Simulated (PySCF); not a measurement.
# From one method to the next for I, part 2 of 2

PySCF 2.14.0; each run moves one setting of the base script, with the edits that it forces. The steps go on from the part before.

## 5. Active space 9 electrons in 6 orbitals

Variant 3 changes active space: 7 electrons in 6 orbitals → 9 electrons in 6 orbitals.

Contents of input.py:

```python
from pyscf import gto, scf, mcscf

mol = gto.M(
    atom='I 0 0 0',
    basis='ano-rcc-vdzp',
    charge=0,
    spin=1,
    symmetry=True,
    verbose=3,
)
mf = scf.ROHF(mol)
mf = mf.sfx2c1e()
mf.kernel()
mc = mcscf.CASSCF(mf, 6, 9)
mc.kernel()
mc.analyze()
mf.dip_moment()
print('orbital energies (hartree):', mf.mo_energy[..., max(0, mol.nelec[1]-3):mol.nelec[0]+3].round(4))
```

On the command line:

```console
$ python input.py
```

Standard output:

```text
converged SCF energy = -7112.66038065355

WARN: Wave-function symmetry for SO3 not supported. Wfn symmetry is mapped to D2h/C2v group.

WARN: mwfnsym Id 7 not found in group SO3. This might be caused by the projection from high-symmetry group to D2h symmetry.

CASSCF energy = -7112.66159406795
CASCI E = -7112.66159406795  E(CI) = -23.7030874856919  S^2 = 0.7500000
Dipole moment(X, Y, Z, Debye):  0.00000, -0.00000,  0.00000
orbital energies (hartree): [-0.8777 -0.3914 -0.3914 -0.2517  0.4576  0.4662  0.4662]
```

It took 5.6 s on 1 thread, shared host.

Result: E(SCF) = -7112.660381 Eh (no change), E(CAS) − E(SCF) = -0.00121 Eh.

## 6. Pbe0 (ROKS)

Variant 4 changes functional: none (Hartree–Fock) → pbe0; SCF type: ROHF → ROKS; step after the SCF: casscf → analyze.

Contents of input.py:

```python
from pyscf import gto, dft

mol = gto.M(
    atom='I 0 0 0',
    basis='ano-rcc-vdzp',
    charge=0,
    spin=1,
    symmetry=True,
    verbose=3,
)
mf = dft.ROKS(mol, xc='pbe0')
mf = mf.sfx2c1e()
mf.kernel()
mf.analyze()
print('orbital energies (hartree):', mf.mo_energy[..., max(0, mol.nelec[1]-3):mol.nelec[0]+3].round(4))
```

On the command line:

```console
$ python input.py
```

Standard output:

```text
converged SCF energy = -7115.24960527779
Wave-function symmetry = SO3
occupancy for each irrep:    s+0  p-1  p+0  p+1  d-2  d-1  d+0  d+1  d+2  f-3  f-2  f-1  f+0  f+1  f+2  f+3
double occ                     5    4    4    3    2    2    2    2    2    0    0    0    0    0    0    0
single occ                     0    0    0    1    0    0    0    0    0    0    0    0    0    0    0    0
**** MO energy ****
                          Roothaan           | alpha              | beta
MO #1   (s+0 #1 ) energy= -1213.47047600176  | -1213.47117770496  | -1213.46977429857  occ= 2
MO #2   (s+0 #2 ) energy= -188.438575755334  | -188.43898746974   | -188.438164040928  occ= 2
MO #3   (p+1 #1 ) energy= -169.207151453441  | -169.208713598674  | -169.205589308208  occ= 2
MO #4   (p-1 #1 ) energy= -169.204809596019  | -169.205084977615  | -169.204534214424  occ= 2
MO #5   (p+0 #1 ) energy= -169.204790030396  | -169.205065412156  | -169.204514648637  occ= 2
MO #6   (s+0 #3 ) energy= -38.4492417636186  | -38.449980334846   | -38.4485031923912  occ= 2
MO #7   (p+1 #2 ) energy= -32.1651859050569  | -32.1672232748836  | -32.1631485352301  occ= 2
MO #8   (p-1 #2 ) energy= -32.1578068462662  | -32.1581850549465  | -32.1574286375859  occ= 2
MO #9   (p+0 #2 ) energy= -32.1577683713703  | -32.1581465811403  | -32.1573901616004  occ= 2
MO #10  (d-2 #1 ) energy= -22.6833794573542  | -22.6842985200656  | -22.6824603946429  occ= 2
MO #11  (d+2 #1 ) energy= -22.683378864911   | -22.6842985720924  | -22.6824591577296  occ= 2
MO #12  (d+1 #1 ) energy= -22.6833559399211  | -22.6842750064478  | -22.6824368733945  occ= 2
MO #13  (d+0 #1 ) energy= -22.6798327167062  | -22.6802849179092  | -22.6793805155032  occ= 2
MO #14  (d-1 #1 ) energy= -22.6780831984148  | -22.6783016566655  | -22.6778647401641  occ= 2
MO #15  (s+0 #4 ) energy= -6.92301456007521  | -6.92507130884045  | -6.92095781130975  occ= 2
MO #16  (p+1 #3 ) energy= -4.93719229680035  | -4.94204408080567  | -4.93234051275776  occ= 2
MO #17  (p-1 #3 ) energy= -4.91744048215157  | -4.91833568415163  | -4.91654528015149  occ= 2
MO #18  (p+0 #3 ) energy= -4.91741672156273  | -4.91831191857003  | -4.91652152455543  occ= 2
MO #19  (d-2 #2 ) energy= -1.97694199109684  | -1.98025851095845  | -1.97362547123523  occ= 2
MO #20  (d+1 #2 ) energy= -1.97692788726516  | -1.98024438929249  | -1.97361138523784  occ= 2
MO #21  (d+2 #2 ) energy= -1.9768518114041   | -1.98028051769577  | -1.97342310511244  occ= 2
MO #22  (d+0 #2 ) energy= -1.96543110680184  | -1.96704309641625  | -1.96381911718745  occ= 2
MO #23  (d-1 #2 ) energy= -1.9597353564153   | -1.96044099698204  | -1.95902971584856  occ= 2
MO #24  (s+0 #5 ) energy= -0.705933876078336 | -0.725654817524716 | -0.686212934631888 occ= 2
MO #25  (p+0 #4 ) energy= -0.294110366587257 | -0.30132896796646  | -0.28689176520805  occ= 2
MO #26  (p-1 #4 ) energy= -0.294105450343327 | -0.301324148275084 | -0.286886752411571 occ= 2
MO #27  (p+1 #4 ) energy= -0.27632239532845  | -0.344625297184369 | -0.208019491902925 occ= 1
MO #28  (p+1 #5 ) energy= 0.311192045401484  | 0.296448054386686  | 0.325936034809434  occ= 0
MO #29  (p+0 #5 ) energy= 0.324200913222896  | 0.321271624505019  | 0.327130201940782  occ= 0
MO #30  (p-1 #5 ) energy= 0.324201823685501  | 0.321272502266256  | 0.327131145104736  occ= 0
MO #31  (d+1 #3 ) energy= 0.438982070150715  | 0.419419768537791  | 0.45854437176363   occ= 0
MO #32  (d-2 #3 ) energy= 0.438986053939578  | 0.419423426980172  | 0.458548680898984  occ= 0
MO #33  (d+2 #3 ) energy= 0.44063384474807   | 0.419689323750774  | 0.461578365745367  occ= 0
MO #34  (d+0 #3 ) energy= 0.449234773321151  | 0.439790240551152  | 0.458679306091143  occ= 0
MO #35  (d-1 #3 ) energy= 0.453539284200151  | 0.449846794424354  | 0.457231773975947  occ= 0
MO #36  (s+0 #6 ) energy= 0.50026426608793   | 0.49253157076532   | 0.50799696141071   occ= 0
MO #37  (f-3 #1 ) energy= 1.59321632378434   | 1.58926010783244   | 1.59717253973624   occ= 0
MO #38  (f+3 #1 ) energy= 1.59323198778012   | 1.58926148011919   | 1.59720249544104   occ= 0
MO #39  (f+1 #1 ) energy= 1.59619138323266   | 1.59272856802406   | 1.59965419844126   occ= 0
MO #40  (f-2 #1 ) energy= 1.60060461026605   | 1.59790332218046   | 1.60330589835163   occ= 0
MO #41  (f+2 #1 ) energy= 1.60070882129092   | 1.59789427693264   | 1.6035233656492    occ= 0
MO #42  (f+0 #1 ) energy= 1.60670298336216   | 1.60480164469376   | 1.60860432203056   occ= 0
MO #43  (f-1 #1 ) energy= 1.61418529575879   | 1.61342551019148   | 1.61494508132609   occ= 0
 ** Mulliken atomic charges  **
charge of    0I =     -0.00000
Dipole moment(X, Y, Z, Debye):  0.00000, -0.00000,  0.00000
orbital energies (hartree): [-0.7059 -0.2941 -0.2941 -0.2763  0.3112  0.3242  0.3242]
```

Wall time 4.9 s (1 thread, shared host).

Result: E(SCF) = -7115.249605 Eh.

## 7. Lc_wpbe (ROKS)

Variant 5 changes functional: none (Hartree–Fock) → lc_wpbe; SCF type: ROHF → ROKS; step after the SCF: casscf → analyze.

Contents of input.py:

```python
from pyscf import gto, dft

mol = gto.M(
    atom='I 0 0 0',
    basis='ano-rcc-vdzp',
    charge=0,
    spin=1,
    symmetry=True,
    verbose=3,
)
mf = dft.ROKS(mol, xc='lc_wpbe')
mf = mf.sfx2c1e()
mf.kernel()
mf.analyze()
print('orbital energies (hartree):', mf.mo_energy[..., max(0, mol.nelec[1]-3):mol.nelec[0]+3].round(4))
```

On the command line:

```console
$ python input.py
```

Standard output:

```text
converged SCF energy = -7115.13878438301
Wave-function symmetry = SO3
occupancy for each irrep:    s+0  p-1  p+0  p+1  d-2  d-1  d+0  d+1  d+2  f-3  f-2  f-1  f+0  f+1  f+2  f+3
double occ                     5    4    4    3    2    2    2    2    2    0    0    0    0    0    0    0
single occ                     0    0    0    1    0    0    0    0    0    0    0    0    0    0    0    0
**** MO energy ****
                          Roothaan           | alpha              | beta
MO #1   (s+0 #1 ) energy= -1209.89584119766  | -1209.89639738194  | -1209.89528501337  occ= 2
MO #2   (s+0 #2 ) energy= -187.145061131605  | -187.145370109781  | -187.14475215343   occ= 2
MO #3   (p+1 #1 ) energy= -168.115085620564  | -168.116138524066  | -168.114032717063  occ= 2
MO #4   (p-1 #1 ) energy= -168.112169259607  | -168.112418311625  | -168.111920207589  occ= 2
MO #5   (p+0 #1 ) energy= -168.112152679133  | -168.112401731267  | -168.111903627     occ= 2
MO #6   (s+0 #3 ) energy= -37.9717262283492  | -37.9722394722869  | -37.9712129844116  occ= 2
MO #7   (p+1 #2 ) energy= -31.7915391907566  | -31.7926804983048  | -31.7903978832084  occ= 2
MO #8   (p-1 #2 ) energy= -31.7831282623108  | -31.7834433802439  | -31.7828131443778  occ= 2
MO #9   (p+0 #2 ) energy= -31.7830994164114  | -31.7834145348236  | -31.7827842979992  occ= 2
MO #10  (d-2 #1 ) energy= -22.4622330518245  | -22.4630194637147  | -22.4614466399343  occ= 2
MO #11  (d+2 #1 ) energy= -22.4622301066657  | -22.4630174770579  | -22.4614427362735  occ= 2
MO #12  (d+1 #1 ) energy= -22.4622161233609  | -22.4630025384543  | -22.4614297082676  occ= 2
MO #13  (d+0 #1 ) energy= -22.458490009113   | -22.4588898018147  | -22.4580902164113  occ= 2
MO #14  (d-1 #1 ) energy= -22.4566369212046  | -22.456842936653   | -22.4564309057561  occ= 2
MO #15  (s+0 #4 ) energy= -6.85579596852108  | -6.85725866856726  | -6.85433326847459  occ= 2
MO #16  (p+1 #3 ) energy= -4.92748844067825  | -4.93042559274292  | -4.92455128859797  occ= 2
MO #17  (p-1 #3 ) energy= -4.90561103842236  | -4.90639190574789  | -4.90483017109686  occ= 2
MO #18  (p+0 #3 ) energy= -4.90558889355064  | -4.9063697604101   | -4.90480802669117  occ= 2
MO #19  (d-2 #2 ) energy= -2.05242428596497  | -2.05550839310535  | -2.04934017882459  occ= 2
MO #20  (d+1 #2 ) energy= -2.05241478671549  | -2.05549888611656  | -2.04933068731442  occ= 2
MO #21  (d+2 #2 ) energy= -2.05231734684161  | -2.05552529365259  | -2.04910940003064  occ= 2
MO #22  (d+0 #2 ) energy= -2.04056479530095  | -2.04206381385586  | -2.03906577674605  occ= 2
MO #23  (d-1 #2 ) energy= -2.03469826345548  | -2.03534445861375  | -2.03405206829724  occ= 2
MO #24  (s+0 #5 ) energy= -0.829537979669877 | -0.853768265767222 | -0.805307693572561 occ= 2
MO #25  (p+0 #4 ) energy= -0.3913876977865   | -0.398286017516939 | -0.384489378056071 occ= 2
MO #26  (p-1 #4 ) energy= -0.391385266733126 | -0.398283640241043 | -0.384486893225219 occ= 2
MO #27  (p+1 #4 ) energy= -0.276509965345012 | -0.442626713957683 | -0.110393185303828 occ= 1
MO #28  (p+1 #5 ) energy= 0.393185839816639  | 0.380741033963738  | 0.405630614225347  occ= 0
MO #29  (p+0 #5 ) energy= 0.408203100071622  | 0.406054870525146  | 0.410351329618054  occ= 0
MO #30  (p-1 #5 ) energy= 0.408204031350527  | 0.406055790584116  | 0.410352272116977  occ= 0
MO #31  (d+1 #3 ) energy= 0.538183358301007  | 0.515857787577954  | 0.560508929024055  occ= 0
MO #32  (d-2 #3 ) energy= 0.538186098101564  | 0.515860329538066  | 0.560511866665065  occ= 0
MO #33  (d+2 #3 ) energy= 0.539634587056579  | 0.516122729933241  | 0.563146444179915  occ= 0
MO #34  (d+0 #3 ) energy= 0.54651580623688   | 0.536275260061583  | 0.556756352412178  occ= 0
MO #35  (d-1 #3 ) energy= 0.549959130567792  | 0.546355920052768  | 0.553562341082817  occ= 0
MO #36  (s+0 #6 ) energy= 0.593033165098205  | 0.585294594346136  | 0.600771735850316  occ= 0
MO #37  (f-3 #1 ) energy= 1.68235356760565   | 1.67869720519388   | 1.68600993001743   occ= 0
MO #38  (f+3 #1 ) energy= 1.68236698911881   | 1.67869856859834   | 1.68603540963927   occ= 0
MO #39  (f+1 #1 ) energy= 1.68541026298403   | 1.68221188985262   | 1.68860863611543   occ= 0
MO #40  (f-2 #1 ) energy= 1.6899536210204    | 1.6874603569639    | 1.6924468850769    occ= 0
MO #41  (f+2 #1 ) energy= 1.69006511147167   | 1.68745197499162   | 1.69267824795171   occ= 0
MO #42  (f+0 #1 ) energy= 1.69623441868718   | 1.69445580990788   | 1.69801302746647   occ= 0
MO #43  (f-1 #1 ) energy= 1.70393746304484   | 1.70320200707925   | 1.70467291901043   occ= 0
 ** Mulliken atomic charges  **
charge of    0I =     -0.00000
Dipole moment(X, Y, Z, Debye):  0.00000, -0.00000,  0.00000
orbital energies (hartree): [-0.8295 -0.3914 -0.3914 -0.2765  0.3932  0.4082  0.4082]
```

Run time: 15 s. Hardware: 1 thread, shared host.

Result: E(SCF) = -7115.138784 Eh.

## 8. Comparison

This closing draws on all 2 parts.

```
                                   run  E(SCF) (hartree)  from base (eV)                 after the SCF
                                  base      -7112.660381               0  CASSCF correlation -0.140 eV
                   population analysis      -7112.660381          0.0000                           n/a
                          b3lyp (ROKS)      -7115.678584  not comparable                           n/a
active space 9 electrons in 6 orbitals      -7112.660381          0.0000  CASSCF correlation -0.033 eV
                           pbe0 (ROKS)      -7115.249605  not comparable                           n/a
                        lc_wpbe (ROKS)      -7115.138784  not comparable                           n/a
```

Wall time on 1 thread, shared host, start-up included: base 5.4 s; population analysis 4.1 s; b3lyp (ROKS) 5 s; active space 9 electrons in 6 orbitals 5.6 s; pbe0 (ROKS) 4.9 s; lc_wpbe (ROKS) 15 s.

In words: A lower total energy from another functional means nothing by itself.
